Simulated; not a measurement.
This script makes the interaction energy of a dimer with the counterpoise correction of BBrH₂O, SMILES OBBr with the Python package of the program (0.2.0).

The script, `run_dimer.py`:
```python
# -*- coding: utf-8 -*-
'''Interaction energy of two BBrH2O molecules, with the counterpoise correction.'''

import dft as az

FIRST = [
    ('O', (-0.8693, -0.7768, 0.099)),
    ('B', (0.3011, 0.0507, 0.2259)),
    ('Br', (0.1774, 2.0518, 0.2694)),
    ('H', (-0.9609, -0.8284, -0.894)),
    ('H', (1.3516, -0.4974, 0.2997)),
]
SECOND = [
    ('O', (1.2462, -2.1302, -3.9489)),
    ('B', (0.697, -2.641, -2.7209)),
    ('Br', (1.4765, -4.2456, -1.8048)),
    ('H', (0.7473, -2.6729, -4.6225)),
    ('H', (-0.2446, -2.0773, -2.268)),
]

def energy(atoms, ghosts=()):
    molecule = az.Crystal.molecule()
    for symbol, xyz in atoms:
        molecule = molecule.atom(symbol, xyz)
    calc = (
        molecule.calculation()
        .basis(gaussian='def2-SVP')
        .correlation('MP2')
    )
    deck = calc.input()
    if ghosts:
        deck = deck.set(az.key.basis.gaussian.ghost_atoms, [{'symbol': s, 'position_ang': list(xyz)} for s, xyz in ghosts])
    return az.Session.from_dict(deck).plan().execute().report['free_energy_ev']

# monomers in their own basis and in the basis of the dimer
both = energy(FIRST + SECOND)
alone = energy(FIRST) + energy(SECOND)
ghosted = energy(FIRST, SECOND) + energy(SECOND, FIRST)
print(f'dimer {both:.6f} eV')
print(f'interaction, uncorrected   {23.060548 * (both - alone):8.3f} kcal/mol')
print(f'interaction, counterpoise  {23.060548 * (both - ghosted):8.3f} kcal/mol')
print(f'basis-set superposition    {23.060548 * (alone - ghosted):8.3f} kcal/mol')
```

How large is the interaction at this pose, and how much of it is basis-set superposition?

Uncorrected it is -0.441 kcal/mol, with the counterpoise correction 0.737 kcal/mol; the difference, 1.178 kcal/mol, is the superposition error. The sign changes with the correction, so this basis doesn't settle it.

The run itself:

Running `python run_dimer.py` prints:
```text
dimer -145488.105451 eV
interaction, uncorrected     -0.441 kcal/mol
interaction, counterpoise     0.737 kcal/mol
basis-set superposition       1.177 kcal/mol
```

Total energies depend on the basis set; only differences at equal settings carry meaning. The dimer is a generated trial pose of unrelaxed monomers, not a minimum, so the figure is no binding energy, and the basis set is small. Finished in 12 s on 1 thread of Arm Neoverse V2, on a shared host, peak memory 0.39 GiB.
